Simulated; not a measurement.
# Si: one candidate structure

Aim: relax Si from this start, black phosphorus type (Cmce, No. 64), and see where it ends.

Method: DFT PBEsol, scalar-relativistic, plane waves, PAW.

**1. The starting structure**

Symmetry: Cmce, No. 64, orthorhombic system. Conventional cell: a = 3.425 Å, b = 10.866 Å, c = 4.533 Å, α = 90.00°, β = 90.00°, γ = 90.00°. Si (site symmetry m) is surrounded by 3 Si at 2.24 to 2.28 Å.

Coordinates:

```cif
data_structure
_symmetry_space_group_name_H-M 'Cmce'
_symmetry_Int_Tables_number 64
_cell_length_a 3.4253
_cell_length_b 10.8659
_cell_length_c 4.5326
_cell_angle_alpha 90.000
_cell_angle_beta 90.000
_cell_angle_gamma 90.000
_cell_volume 168.70
loop_
_atom_site_label
_atom_site_type_symbol
_atom_site_symmetry_multiplicity
_atom_site_Wyckoff_symbol
_atom_site_fract_x
_atom_site_fract_y
_atom_site_fract_z
_atom_site_occupancy
Si1 Si 8 f 0.00000 0.90200 0.91000 1
```

**2. Probe: one point at the start**

input.yaml

```yaml
crystal:
  lattice:
    - [1.71266901, -5.432937947, 0.0]
    - [1.71266901, 5.432937947, 0.0]
    - [0.0, 0.0, 4.5326225158]
  atoms:
    - { symbol: Si, position: [0.098, 0.902, 0.91] }
    - { symbol: Si, position: [0.598, 0.402, 0.59] }
    - { symbol: Si, position: [0.902, 0.098, 0.09] }
    - { symbol: Si, position: [0.402, 0.598, 0.41] }
basis:
  ecutwfc: 420
kpoints:
  mp_grid: { grid: [6, 6, 4] }
hamiltonian:
  xc: pbesol
scf:
  occupations: { method: gaussian, width: 0.1 }
  lower_state_search: "off"
output:
  forces: true
  stress: true
  eigenvalues: true
```

The log of the run, shortened:

```text
[...]
SCF converged after 6 iterations
Free energy (F): -2482.329438 eV
[...]
E sigma→0 (E₀):  -2482.321874 eV
Entropy (-TS):   -0.015127 eV (-3.782 meV/atom)
Fermi energy:    5.305754 eV
[...]
--- Forces (eV/Å), atoms counted from 1 ---
  atom   1  Si     0.00000000    -0.57339125     1.15913689
  atom   2  Si     0.00000000    -0.57339125    -1.15913689
  atom   3  Si    -0.00000000     0.57339125    -1.15913689
  atom   4  Si    -0.00000000     0.57339125     1.15913689
[...]
--- Stress (GPa, compression-positive) ---
       13.076189       0.000000       0.000000
        0.000000      -2.627519       0.000000
        0.000000       0.000000       5.440955
  P = ⅓ Tr σ = 5.2965 GPa (52.965 kbar)
--- Band table (eV; the first three rows and the last of 39) ---
  k-point 0: bands = ["-6.5723", "-3.2850", "-0.0370", "0.9032", "2.7967", "4.3803", "4.9611", "5.2214", "5.9547", "6.5276", "8.1320", "8.5746"]
[...]
```

Run time: 4.2 s. Hardware: 1 thread of an x86-64 CPU, shared host; peak memory 0.38 GiB.

From the probe: pressure 5.3 GPa, largest force 1.29 eV/Å, gap on this mesh none (metal). Stress or forces are large, so a loose relaxation on a coarse mesh comes first.

**3. Coarse relaxation**

Edit input.yaml of step 2 so:

```diff
@@ -23 +23,6 @@
   eigenvalues: true
+relax:
+  adjacent_minimum: "off"
+  f_tol: 0.04
+  max_steps: 70
+  cell: { stress_tol: 0.4 }
```

The log of the run:

```text
Warning: RAYON_NUM_THREADS=1 ignored (pool sized by the plan → 1); use --threads N
Engine: dft, x86_64-unknown-linux-gnu
Pseudopotentials: kind: paw
Pseudopotential: Si, paw, valence charge 4, recommended cutoff 420 eV (normal), Si.paw
Functional definition: PBEsol
  exchange = pbesol_x
  correlation = pbesol_c
Crystal: 4 atoms, lattice volume = 84.351 Å³
Basis set: ecut = 420 eV, 1685 PW (Γ), exchange–correlation on 80×80×64 points (8 copies of the dense FFT grid, shifted against one another)
Bands: 12, of which v1, the nominal top of the filled ones, is band 8 counted from 1 (7 counted from 0)
Symmetry: 8 space group operations
Space group: Cmce (ITA 64), of the structure as read, at distance tolerance 4.4e-5 Å
k-points: 39 of 144
Non-local potential: Si, projectors of the file, l = 0: 2, l = 1: 2, l = 2: 2
PAW form: soft (Blöchl's): semilocal exchange-correlation on the pseudo side does not see the compensation charge
PAW frozen core: Si, regenerated for the run's functional, and the local potential with it (the file was generated under x = pbe(κ = 0.804, μ = 0.2195149727645171), c = pbe(β = 0.06672455060314922))
PAW one-centre angular grid: Si, 110 points (default); XC on 64 Gauss nodes
Initial density: superposition of atomic densities (neutral atoms: chi_scale 0, normalization atom), corrected by the library's trained network
Initial wavefunctions: pseudopotential atomic-orbital guess
Functional: x = pbesol(κ = 0.804, μ = 0.12345679012345678), c = pbesol(β = 0.046)
SCF iter   1: F=—  HF=-2482.333559 eV  |F-HF|=—  |Δ(HF+E_count)|=         —  Δρ=3.59e-3  dr2=2.18e-2  ethr=1.77e-3  ⟨swp⟩=6.2  Hψ=3375  notcnv=0
preconditioner: auto → Kerker (q_TF=auto, 2.068 Å⁻¹)  [metal: Δε(μ)=0.024 eV  Ē_g=7.083 eV  σ=0.100 eV  W_gap=0.14  n_scr=12 (ndim 8)  ℏωp=16.2 eV  f_vac=0.000  D(μ)=2.91/eV (n_scr^D=22)]
SCF iter   2: F=—  HF=-2482.331021 eV  |F-HF|=—  |Δ(HF+E_count)|=   2.54e-3  Δρ=2.12e-3  dr2=7.93e-3  ethr=1.36e-4  ⟨swp⟩=1.0  Hψ=781  notcnv=0
SCF iter   3: F=—  HF=-2482.329452 eV  |F-HF|=—  |Δ(HF+E_count)|=   1.57e-3  Δρ=3.28e-4  dr2=1.12e-4  ethr=4.96e-5  ⟨swp⟩=2.3  Hψ=664  notcnv=0
SCF iter   4: F=—  HF=-2482.329452 eV  |F-HF|=—  |Δ(HF+E_count)|=   3.71e-7  Δρ=1.08e-4  dr2=1.79e-5  ethr=6.99e-7  ⟨swp⟩=2.4  Hψ=799  notcnv=0
SCF iter   5: F=—  HF=-2482.329438 eV  |F-HF|=—  |Δ(HF+E_count)|=   1.37e-5  Δρ=2.70e-5  dr2=1.64e-6  ethr=1.12e-7  ⟨swp⟩=2.0  Hψ=748  notcnv=0
SCF iter   6: F=-2482.329438 eV  HF=-2482.329438 eV  |F-HF|=4.74e-9  |Δ(HF+E_count)|=   2.58e-7  Δρ=5.02e-6  dr2=3.09e-8  ethr=6.25e-10  ⟨swp⟩=4.8  Hψ=2599  notcnv=0
SCF 1 converged in 6 iterations: F = -2482.329438 eV  dr2 = 3.09e-8
relax step   1: F+E_penalty+E_count = -2482.32943797 eV  Δ(F+E_penalty+E_count) = +0.000e0 eV  max|allowed force component| = 1.159e0 eV/Å  Δτ_max = 0.0000 Å  P = +5.297 GPa  Ω = 84.351 Å³  (6 SCF iters, dr2 threshold 1.00e-7 eV, accepted)
Crystal: 4 atoms, lattice volume = 81.892 Å³
Basis set: ecut = 420 eV, 1599 PW (Γ), exchange–correlation on 80×80×64 points (8 copies of the dense FFT grid, shifted against one another)
Initial density: handed on by an earlier stage of this run
Initial wavefunctions: those handed on with the density
iter 1 solved again at ethr=3.01e-4 eV; its pass at ethr=3.10e-3 eV (dr2=4.82e-2 eV) is discarded
SCF iter   1: F=—  HF=-2482.811442 eV  |F-HF|=—  |Δ(HF+E_count)|=         —  Δρ=6.06e-3  dr2=4.80e-2  ethr=3.01e-4  ⟨swp⟩=1.0  Hψ=3852  notcnv=0
preconditioner: auto → Kerker (q_TF=auto, 2.078 Å⁻¹)  [metal: Δε(μ)=0.022 eV  Ē_g=7.010 eV  σ=0.100 eV  W_gap=0.12  n_scr=12 (ndim 8)  ℏωp=16.4 eV  f_vac=0.000  D(μ)=3.73/eV (n_scr^D=32)]
SCF iter   2: F=—  HF=-2482.802551 eV  |F-HF|=—  |Δ(HF+E_count)|=   8.89e-3  Δρ=3.39e-3  dr2=1.48e-2  ethr=3.00e-4  ⟨swp⟩=1.0  Hψ=468  notcnv=0
SCF iter   3: F=—  HF=-2482.798858 eV  |F-HF|=—  |Δ(HF+E_count)|=   3.69e-3  Δρ=4.10e-4  dr2=1.49e-4  ethr=9.27e-5  ⟨swp⟩=2.7  Hψ=770  notcnv=0
SCF iter   4: F=—  HF=-2482.798859 eV  |F-HF|=—  |Δ(HF+E_count)|=   1.36e-6  Δρ=6.40e-5  dr2=6.45e-6  ethr=9.29e-7  ⟨swp⟩=1.6  Hψ=567  notcnv=0
SCF iter   5: F=-2482.798858 eV  HF=-2482.798858 eV  |F-HF|=1.15e-7  |Δ(HF+E_count)|=   5.77e-7  Δρ=1.56e-5  dr2=3.76e-7  ethr=2.50e-9  ⟨swp⟩=7.3  Hψ=2749  notcnv=0
SCF 2 converged in 5 iterations: F = -2482.798858 eV  dr2 = 3.76e-7
relax step   2: F+E_penalty+E_count = -2482.79885822 eV  Δ(F+E_penalty+E_count) = -4.694e-1 eV  max|allowed force component| = 6.133e-1 eV/Å  Δτ_max = 0.0796 Å  P = +0.821 GPa  Ω = 81.892 Å³  energy of the carried Pulay correction = +3.925e-4 eV  (5 SCF iters, dr2 threshold 4.00e-7 eV, accepted)
Crystal: 4 atoms, lattice volume = 76.529 Å³
Basis set: ecut = 420 eV, 1475 PW (Γ), exchange–correlation on 80×80×64 points (8 copies of the dense FFT grid, shifted against one another)
iter 1 solved again at ethr=3.54e-4 eV; its pass at ethr=3.10e-3 eV (dr2=5.66e-2 eV) is discarded
SCF iter   1: F=—  HF=-2483.282311 eV  |F-HF|=—  |Δ(HF+E_count)|=         —  Δρ=6.19e-3  dr2=5.79e-2  ethr=3.54e-4  ⟨swp⟩=1.0  Hψ=3766  notcnv=0
preconditioner: auto → Kerker (q_TF=auto, 2.102 Å⁻¹)  [metal: Δε(μ)=0.037 eV  Ē_g=7.097 eV  σ=0.100 eV  W_gap=0.20  n_scr=12 (ndim 8)  ℏωp=17.0 eV  f_vac=0.000  D(μ)=3.06/eV (n_scr^D=26)]
SCF iter   2: F=—  HF=-2483.272744 eV  |F-HF|=—  |Δ(HF+E_count)|=   9.57e-3  Δρ=3.49e-3  dr2=1.82e-2  ethr=3.54e-4  ⟨swp⟩=1.0  Hψ=468  notcnv=0
SCF iter   3: F=—  HF=-2483.268770 eV  |F-HF|=—  |Δ(HF+E_count)|=   3.97e-3  Δρ=5.11e-4  dr2=1.86e-4  ethr=1.13e-4  ⟨swp⟩=2.4  Hψ=702  notcnv=0
SCF iter   4: F=—  HF=-2483.268788 eV  |F-HF|=—  |Δ(HF+E_count)|=   1.79e-5  Δρ=5.31e-5  dr2=5.86e-6  ethr=1.16e-6  ⟨swp⟩=1.7  Hψ=564  notcnv=0
SCF iter   5: F=-2483.268787 eV  HF=-2483.268787 eV  |F-HF|=2.83e-8  |Δ(HF+E_count)|=   8.31e-7  Δρ=1.86e-5  dr2=2.96e-7  ethr=2.50e-9  ⟨swp⟩=7.2  Hψ=2741  notcnv=0
SCF 3 converged in 5 iterations: F = -2483.268787 eV  dr2 = 2.96e-7
relax step   3: F+E_penalty+E_count = -2483.26878680 eV  Δ(F+E_penalty+E_count) = -4.699e-1 eV  max|allowed force component| = 8.887e-1 eV/Å  Δτ_max = 0.1066 Å  P = -2.076 GPa  Ω = 76.529 Å³  energy of the carried Pulay correction = +1.290e-3 eV  (5 SCF iters, dr2 threshold 4.00e-7 eV, accepted)
[... from here on, the SCF cycles and remarks between the steps are left out ...]
relax step   4: F+E_penalty+E_count = -2483.76969718 eV  Δ(F+E_penalty+E_count) = -5.009e-1 eV  max|allowed force component| = 8.537e-1 eV/Å  Δτ_max = 0.1164 Å  P = -2.154 GPa  Ω = 69.729 Å³  energy of the carried Pulay correction = +2.519e-3 eV  (5 SCF iters, dr2 threshold 4.00e-7 eV, accepted)
relax step   5: F+E_penalty+E_count = -2484.14931029 eV  Δ(F+E_penalty+E_count) = -3.796e-1 eV  max|allowed force component| = 3.192e-1 eV/Å  Δτ_max = 0.1598 Å  P = -0.305 GPa  Ω = 63.504 Å³  energy of the carried Pulay correction = +3.743e-3 eV  (5 SCF iters, dr2 threshold 4.00e-7 eV, accepted)
relax step   6: F+E_penalty+E_count = -2484.30055266 eV  Δ(F+E_penalty+E_count) = -1.512e-1 eV  max|allowed force component| = 3.240e-1 eV/Å  Δτ_max = 0.0818 Å  P = +2.175 GPa  Ω = 60.071 Å³  energy of the carried Pulay correction = +4.463e-3 eV  (5 SCF iters, dr2 threshold 4.00e-7 eV, accepted)
relax step   7: F+E_penalty+E_count = -2484.44825600 eV  Δ(F+E_penalty+E_count) = -1.477e-1 eV  max|allowed force component| = 2.895e-1 eV/Å  Δτ_max = 0.1086 Å  P = +1.622 GPa  Ω = 59.754 Å³  energy of the carried Pulay correction = +4.531e-3 eV  (6 SCF iters, dr2 threshold 4.00e-7 eV, accepted)
relax step   8: F+E_penalty+E_count = -2484.38663110 eV  Δ(F+E_penalty+E_count) = +6.162e-2 eV  max|allowed force component| = 1.331e-1 eV/Å  Δτ_max = 0.0466 Å  P = -7.016 GPa  Ω = 66.210 Å³  energy of the carried Pulay correction = +3.198e-3 eV  (6 SCF iters, dr2 threshold 4.00e-7 eV, rejected (line search))
relax step   9: F+E_penalty+E_count = -2484.53219016 eV  Δ(F+E_penalty+E_count) = -8.393e-2 eV  max|allowed force component| = 1.957e-1 eV/Å  Δτ_max = 0.0350 Å  P = +0.145 GPa  Ω = 60.572 Å³  energy of the carried Pulay correction = +4.356e-3 eV  (7 SCF iters, accepted)
relax step  10: F+E_penalty+E_count = -2484.55561723 eV  Δ(F+E_penalty+E_count) = -2.343e-2 eV  max|allowed force component| = 3.982e-2 eV/Å  Δτ_max = 0.0357 Å  P = +0.218 GPa  Ω = 60.709 Å³  energy of the carried Pulay correction = +4.327e-3 eV  (5 SCF iters, dr2 threshold 4.00e-7 eV, accepted)
relax step  11: F+E_penalty+E_count = -2484.54384510 eV  Δ(F+E_penalty+E_count) = +1.177e-2 eV  max|allowed force component| = 6.667e-2 eV/Å  Δτ_max = 0.0063 Å  P = -1.955 GPa  Ω = 61.494 Å³  energy of the carried Pulay correction = +4.160e-3 eV  (5 SCF iters, dr2 threshold 4.00e-7 eV, rejected (line search))
relax step  12: F+E_penalty+E_count = -2484.57302958 eV  Δ(F+E_penalty+E_count) = -1.741e-2 eV  max|allowed force component| = 9.314e-2 eV/Å  Δτ_max = 0.0053 Å  P = -0.347 GPa  Ω = 60.795 Å³  energy of the carried Pulay correction = +4.308e-3 eV  (6 SCF iters, accepted)
relax step  13: F+E_penalty+E_count = -2484.57370216 eV  Δ(F+E_penalty+E_count) = -6.726e-4 eV  max|allowed force component| = 2.306e-2 eV/Å  Δτ_max = 0.0126 Å  P = +0.082 GPa  Ω = 60.478 Å³  energy of the carried Pulay correction = +4.376e-3 eV  (5 SCF iters, dr2 threshold 4.00e-7 eV, accepted)
relax step  14: F+E_penalty+E_count = -2484.57323334 eV  Δ(F+E_penalty+E_count) = +4.688e-4 eV  max|allowed force component| = 6.938e-2 eV/Å  Δτ_max = 0.0058 Å  P = -0.357 GPa  Ω = 60.583 Å³  energy of the carried Pulay correction = +4.353e-3 eV  (5 SCF iters, dr2 threshold 4.00e-7 eV, rejected (line search))
relax step  15: F+E_penalty+E_count = -2484.57577170 eV  Δ(F+E_penalty+E_count) = -2.070e-3 eV  max|allowed force component| = 1.179e-2 eV/Å  Δτ_max = 0.0030 Å  P = -0.195 GPa  Ω = 60.585 Å³  energy of the carried Pulay correction = +4.353e-3 eV  (5 SCF iters, accepted)
Basis set: ecut = 420 eV, 1197 PW (Γ), exchange–correlation on 72×72×54 points (8 copies of the dense FFT grid, shifted against one another)
Initial wavefunctions: pseudopotential atomic-orbital guess (no wavefunctions were taken with the density)
iter 1 solved again at ethr=1.00e-8 eV; its pass at ethr=3.10e-3 eV (dr2=1.60e-6 eV) is discarded
SCF iter   1: F=—  HF=-2484.575001 eV  |F-HF|=—  |Δ(HF+E_count)|=         —  Δρ=6.81e-5  dr2=1.94e-7  ethr=1.00e-8  ⟨swp⟩=3.4  Hψ=4610  notcnv=0
preconditioner: auto → Kerker (q_TF=auto, 2.185 Å⁻¹)  [metal: Δε(μ)=0.052 eV  Ē_g=7.891 eV  σ=0.100 eV  W_gap=0.27  n_scr=12 (ndim 8)  ℏωp=19.1 eV  f_vac=0.000  D(μ)=1.60/eV (n_scr^D=12)]
SCF iter   2: F=—  HF=-2484.575008 eV  |F-HF|=—  |Δ(HF+E_count)|=   6.57e-6  Δρ=3.54e-5  dr2=5.31e-8  ethr=1.21e-9  ⟨swp⟩=1.1  Hψ=480  notcnv=0
SCF iter   3: F=-2484.575008 eV  HF=-2484.575008 eV  |F-HF|=6.64e-11  |Δ(HF+E_count)|=   3.23e-7  Δρ=6.02e-7  dr2=1.64e-10  ethr=1.60e-11  ⟨swp⟩=3.3  Hψ=2189  notcnv=0
SCF 16 converged in 3 iterations: F = -2484.575008 eV  dr2 = 1.64e-10
relax step  16: F+E_penalty+E_count = -2484.57500805 eV  Δ(F+E_penalty+E_count) = +7.636e-4 eV  max|allowed force component| = 1.162e-2 eV/Å  Δτ_max = 0.0000 Å  P = -0.225 GPa  Ω = 60.585 Å³  stress off target by 2.43e-1 GPa  SCF on the basis re-selected at this cell (its energy is not comparable with the rows above)  (3 SCF iters)
basis re-selected at this cell: Δ(F+E_penalty+E_count) = +7.636e-4 eV, ΔP = -0.030 GPa vs the last step (what re-selecting the basis moved, of the pressure what is left beyond the Pulay correction that the steps carried, after the strain that the cell walked since its last selection, with what the two solves' SCF thresholds leave and, on support functions, any second-order correction that the steps lacked; it is no measure of the basis error at this ecutwfc). The dense FFT grid was sized anew with the basis: this SCF ran on 36×36×27 points, the steps before it on 40×40×32, so part of this shift can come from that change (see relax.cell in the input reference). This SCF's stress stands 2.43e-1 GPa from its target on what of the cell is left free (relax.cell.stress_tol is 4.00e-1 GPa) and its largest allowed force component is 1.16e-2 eV/Å (relax.f_tol is 4.00e-2 eV/Å): within both
SCF converged after 3 iterations
Free energy (F): -2484.575008 eV
Harris-Foulkes:  -2484.575008 eV  (|F-HF|=6.64e-11)
Internal energy: -2484.566995 eV  (E = F + TS)
E sigma→0 (E₀):  -2484.571001 eV
Entropy (-TS):   -0.008013 eV (-2.003 meV/atom)
Fermi energy:    9.829274 eV
--- Per-component energies (eV) ---
  E_band       = 68.353037
  E_kinetic    = 163.861893
  E_local      = -8.508439  (includes V_loc(G=0)·N_el)
  E_nonlocal   = 102.569296
  E_hartree    = 4.950347
  E_xc         = -222.014672
  E_vxc        = -191.451322  (∫ρ·V_xc dr)
  E_paw        = -1993.784013  (= ΣΔE_a)
  E_vpaw       = -8.019153  (= ΣTr[D̂ρ^β])
  E_aug_tail   = 0.000027  (compensation charges beyond the density's cutoff)
  E_ewald      = -531.767677
  E_core_change = 0.126243  (= ΣΔE_core)
  E_smearing   = -0.008013  (= −TS)
  E_closure    = -0.000000  (closes the sum)
  Σ components = -2484.575008   (vs F -2484.575008, Δ=0.00e0)
--- Forces (eV/Å), atoms counted from 1 ---
  atom   1  Si     0.00000000    -0.01162127     0.00091473
  atom   2  Si     0.00000000    -0.01162127    -0.00091473
  atom   3  Si     0.00000000     0.01162127    -0.00091473
  atom   4  Si     0.00000000     0.01162127     0.00091473
  max |Σ_I F_I| component: 1.73e-18 eV/Å
--- Stress (GPa, compression-positive) ---
       -0.230077      -0.000000      -0.000000
       -0.000000      -0.201446       0.000000
       -0.000000       0.000000      -0.242691
  P = ⅓ Tr σ = -0.2247 GPa (-2.247 kbar)
--- Band table (eV; the first three rows and the last of 39) ---
  k-point 0: bands = ["-4.1414", "1.0417", "2.8601", "5.2024", "6.1683", "8.8493", "9.2151", "9.5516", "10.3350", "11.0848", "12.9364", "13.4391"]
  k-point 1: bands = ["-3.5083", "1.4625", "1.6639", "3.4532", "6.4343", "7.9429", "9.4266", "10.1256", "10.6990", "11.8289", "13.6248", "14.0463"]
  k-point 2: bands = ["-1.6237", "-1.6237", "3.5023", "3.5023", "5.2092", "5.2092", "11.1593", "11.1593", "11.8482", "11.8482", "13.6039", "13.6039"]
  k-point 38: bands = ["-0.4362", "-0.4362", "0.1834", "0.1834", "10.1831", "10.1831", "10.9523", "10.9523", "11.4304", "11.4304", "12.8361", "12.8361"]
--- Relaxed structure (15 steps of the walk, 12 accepted, 1 SCFs on fresh bases) ---
  F+E_penalty+E_count = -2484.57500805 eV   max|allowed force component| = 1.162e-2 eV/Å   (the final SCF, on the basis selected at the relaxed cell)
  cell:  # Å, volume = 60.5848 Å³
    - [1.6459178024041827, -4.877358300367166, -6.920260154732914e-33]
    - [1.6459178024041827, 4.877358300367166, 8.349280072785922e-33]
    - [1.8909689549686364e-33, 6.369579637789091e-33, 3.7734672938697567]
  atoms:
    - { symbol: Si, position: [0.13012888867911365, 0.8698711113208866, 0.9999748412635472] }
    - { symbol: Si, position: [0.6301288886791135, 0.36987111132088646, 0.5000251587364527] }
    - { symbol: Si, position: [0.8698711113208866, 0.13012888867911365, 2.515873645273601e-5] }
    - { symbol: Si, position: [0.36987111132088646, 0.6301288886791135, 0.49997484126354724] }
```

Run time: 50 s. Hardware: 1 thread of an x86-64 CPU, shared host; peak memory 0.4 GiB.

The steps of the relaxation:

| step | E - E(step 1) (eV/cell) | largest force component (eV/Å) | pressure (GPa) | volume (Å³) |
| --- | --- | --- | --- | --- |
| 1 | 0.0000 | 1.1591 | 5.30 | 84.35 |
| 2 | -0.4694 | 0.6133 | 0.82 | 81.89 |
| 3 | -0.9393 | 0.8887 | -2.08 | 76.53 |
| 4 | -1.4403 | 0.8537 | -2.15 | 69.73 |
| 5 | -1.8199 | 0.3192 | -0.30 | 63.50 |
| 6 | -1.9711 | 0.3240 | 2.17 | 60.07 |
| 7 | -2.1188 | 0.2895 | 1.62 | 59.75 |
| 8 | -2.0572 | 0.1331 | -7.02 | 66.21 |
| 9 | -2.2028 | 0.1957 | 0.14 | 60.57 |
| 10 | -2.2262 | 0.0398 | 0.22 | 60.71 |
| 11 | -2.2144 | 0.0667 | -1.95 | 61.49 |
| 12 | -2.2436 | 0.0931 | -0.35 | 60.79 |
| 13 | -2.2443 | 0.0231 | 0.08 | 60.48 |
| 14 | -2.2438 | 0.0694 | -0.36 | 60.58 |
| 15 | -2.2463 | 0.0118 | -0.19 | 60.58 |
| 16 | -2.2456 | 0.0116 | -0.22 | 60.58 |

Step 1 is the start. Step 16 repeats the geometry before it on a plane-wave basis chosen anew for that cell, so its energy need not be comparable with the rows above. The walk judges its steps with a correction for the finite basis (Pulay term) that this column leaves out, so accepted steps can climb here and lower ones be refused.

Lengths and angles in the start's conventional setting:

|  | before | after | change |
| --- | --- | --- | --- |
| a (Å) | 3.425 | 3.292 | -3.9 % |
| b (Å) | 10.866 | 9.755 | -10.2 % |
| c (Å) | 4.533 | 3.773 | -16.7 % |
| volume (Å³/atom) | 21.09 | 15.15 | -28.2 % |
| shortest distance (Å) | 2.244 | 2.504 | +11.6 % |
| space group (0.01 Å) | Cmce | Fmmm | changed |

(Part 1 of 2 ends here.)
